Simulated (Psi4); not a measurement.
# wB97M-V/def2-SVP run of GeH3O2F (SMILES [OH][GeH]([OH])[F])

Aim: the energy change on altering one bond length of GeH3O2F at wB97M-V/def2-SVP, from 2 runs. 

Program for the calculation: Psi4 1.11.

## 1. The structure to begin with

GeH3O2F: 7 atoms, total charge 0, spin state singlet. SMILES: `[OH][GeH]([OH])[F]`. The shape is that of a PBE0-D4/def2-TZVP optimisation. This is one conformer, not always the lowest.

Bond lengths: O1–Ge2 1.758 Å, Ge2–O3 1.748 Å, Ge2–F4 1.736 Å, O1–H5 0.961 Å, Ge2–H6 1.522 Å, O3–H7 0.961 Å. Angles: O1–Ge2–O3 108.4°, O1–Ge2–F4 104.7°, O3–Ge2–F4 110.1°, O1–Ge2–H6 116.0°, O3–Ge2–H6 108.9°, F4–Ge2–H6 108.5°, Ge2–O1–H5 112.4°, Ge2–O3–H7 112.8°.

## 2. The energy at wB97M-V/def2-SVP

Input file job.py:

```python
import psi4

psi4.set_memory(2200000000)
psi4.set_num_threads(1)
psi4.set_output_file('output.dat', False)

mol = psi4.geometry("""
0 1
O
Ge 1 1.758076
O 2 1.747675 1 108.44394
F 2 1.735697 3 110.10918 1 113.97581
H 1 0.960852 2 112.39665 4 19.34784
H 2 1.521643 4 108.50567 5 117.09271
H 3 0.961242 2 112.75706 6 -164.09512
symmetry c1
no_reorient
no_com
""")

options = {'basis': 'def2-SVP', 'puream': True, 'e_convergence': 1e-09, 'd_convergence': 1e-08, 'scf_type': 'pk', 'dft_radial_points': 99, 'dft_spherical_points': 590}
psi4.set_options(options)

energy_value = psi4.energy('wb97m-v', molecule=mol)
print(f'wb97m-v energy: {energy_value:.10f} Eh')
```

Command:

```sh
$ python job.py
```

output.dat:

```text
[...]
  Running in c1 symmetry.
[...]
  Nuclear repulsion =  327.327972022142717
[...]
  Multiplicity = 1
[...]
  Nalpha       = 30
  Nbeta        = 30
[...]
    Number of basis functions: 89
[...]
   @RKS iter   1: -2327.39394473933544   -2.76697e+00   2.58337e-02 ADIIS/DIIS
[...]
   @RKS iter  13: -2328.53580765997776    4.54747e-13   2.10222e-09 DIIS
[...]
    Orbital Energies [Eh]
    ---------------------
    Doubly Occupied:
       1A   -399.352214     2A    -50.096285     3A    -44.515697
       4A    -44.514985     5A    -44.514585     6A    -24.880108
       7A    -19.352985     8A    -19.352207     9A     -6.453199
      10A     -4.592224    11A     -4.590499    12A     -4.588273
      13A     -1.399672    14A     -1.392509    15A     -1.386169
      16A     -1.383501    17A     -1.383143    18A     -1.250344
      19A     -1.120022    20A     -1.098887    21A     -0.701615
      22A     -0.614342    23A     -0.587036    24A     -0.542779
      25A     -0.522942    26A     -0.490611    27A     -0.476832
      28A     -0.455079    29A     -0.438841    30A     -0.425878
[...]
  @RKS Final Energy: -2328.53580765997776
   => Energetics <=
    Nuclear Repulsion Energy =            327.3279720221427169
    One-Electron Energy =               -3894.8462962729331593
    Two-Electron Energy =                1322.6923294569094196
    DFT Exchange-Correlation Energy =     -83.9574493661517920
    Empirical Dispersion Energy =           0.0000000000000000
    VV10 Nonlocal Energy =                  0.2476365000550737
    Total Energy =                      -2328.5358076599777633
[...]
 Multipole Moments:
 ------------------------------------------------------------------------------------
     Multipole            Electronic (a.u.)      Nuclear  (a.u.)        Total (a.u.)
 ------------------------------------------------------------------------------------
 L = 1.  Multiply by 2.5417464519 to convert [e a0] to [Debye]
 Dipole X            :          0.2529966           -0.2458677            0.0071289
 Dipole Y            :          2.4022476           -2.2701103            0.1321372
 Dipole Z            :          2.0577140           -2.5129331           -0.4552191
 Magnitude           :                                                    0.4740627
[...]
```

On the terminal:

```text
wb97m-v energy: -2328.5358076600 Eh
```

Run time: 81 s. Hardware: 1 thread of Intel Xeon 6975P-C (Granite Rapids), shared host; peak memory 1.3 GiB.

## 3. The distorted shape, same level

Input file run.py:

```python
import psi4

psi4.set_memory(2200000000)
psi4.set_num_threads(1)
psi4.set_output_file('psi4.out', False)

geom = psi4.geometry("""
O
Ge 1 1.758076
O 2 1.747675 1 108.44394
F 2 3.1243 3 110.10919 1 113.97581
H 1 0.960852 2 112.39665 3 136.85929
H 2 1.521643 3 108.93919 1 -127.14377
H 3 0.961242 2 112.75706 6 -164.09512
units angstrom
symmetry c1
no_reorient
no_com
""")

psi4.set_options({
    'basis': 'def2-SVP',
    'reference': 'rks',
    'puream': True,
    'e_convergence': 1e-09,
    'd_convergence': 1e-08,
    'scf_type': 'pk',
    'dft_radial_points': 99,
    'dft_spherical_points': 590,
})

e_tot = psi4.energy('wb97m-v')
print('E =', round(e_tot, 9))
```

Command:

```sh
$ python run.py
```

psi4.out:

```text
[...]
  Running in c1 symmetry.
[...]
  Nuclear repulsion =  278.769502710194104
[...]
  Multiplicity = 1
[...]
  Nalpha       = 30
  Nbeta        = 30
[...]
    Number of basis functions: 89
[...]
   @RKS iter   1: -2327.13870029720283   -3.03670e+00   2.59189e-02 DIIS/ADIIS
[...]
   @RKS iter  16: -2328.34934117994499   -4.54747e-12   5.92273e-09 DIIS
[...]
    Orbital Energies [Eh]
    ---------------------
    Doubly Occupied:
       1A   -399.418446     2A    -50.162815     3A    -44.583608
       4A    -44.580821     5A    -44.580399     6A    -24.736776
       7A    -19.408312     8A    -19.406583     9A     -6.515298
      10A     -4.656458    11A     -4.650943    12A     -4.648772
      13A     -1.452497    14A     -1.450479    15A     -1.446478
      16A     -1.444207    17A     -1.442815    18A     -1.171954
      19A     -1.148170    20A     -1.060731    21A     -0.743652
      22A     -0.660665    23A     -0.589972    24A     -0.549281
      25A     -0.513044    26A     -0.494458    27A     -0.477313
      28A     -0.342564    29A     -0.342423    30A     -0.335611
[...]
  @RKS Final Energy: -2328.34934117994499
   => Energetics <=
    Nuclear Repulsion Energy =            278.7695027101941037
    One-Electron Energy =               -3796.3424214247315831
    Two-Electron Energy =                1272.8136556566917079
    DFT Exchange-Correlation Energy =     -83.8404268149438394
    Empirical Dispersion Energy =           0.0000000000000000
    VV10 Nonlocal Energy =                  0.2503486928445984
    Total Energy =                      -2328.3493411799449859
[...]
 Multipole Moments:
 ------------------------------------------------------------------------------------
     Multipole            Electronic (a.u.)      Nuclear  (a.u.)        Total (a.u.)
 ------------------------------------------------------------------------------------
 L = 1.  Multiply by 2.5417464519 to convert [e a0] to [Debye]
 Dipole X            :          2.2934786           -0.4481124            1.8453663
 Dipole Y            :          1.2811213           -2.1647769           -0.8836556
 Dipole Z            :          1.3620110           -2.4532494           -1.0912384
 Magnitude           :                                                    2.3188413
[...]
```

The script printed:

```text
E = -2328.34934118
```

It took 95 s on 1 thread of Intel Xeon 6975P-C (Granite Rapids), shared host; peak memory 1.3 GiB.

## 4. Outcome

At wB97M-V/def2-SVP:

| quantity | value |
| --- | --- |
| first shape: total energy | -2328.53581 Eh |
| first shape: dipole moment | 1.20 D |
| first shape: HOMO energy | -11.59 eV |
| first shape: LUMO energy | 2.38 eV |
| first shape: HOMO–LUMO gap | 13.97 eV |
| distorted shape: total energy | -2328.34934 Eh |
| distorted shape: dipole moment | 5.89 D |
| distorted shape: HOMO energy | -9.13 eV |
| distorted shape: LUMO energy | -2.01 eV |
| distorted shape: HOMO–LUMO gap | 7.12 eV |
| energy change with the Ge2–F4 bond stretched from 1.736 to 3.124 Å | 5.074 eV |

In words: With the Ge2–F4 bond stretched from 1.736 to 3.124 Å the energy rises by 5.07 eV (117 kcal/mol). The first shape isn't relaxed at this level, so the change isn't measured from a minimum. A restricted reference can't describe the breaking bond well at this length.
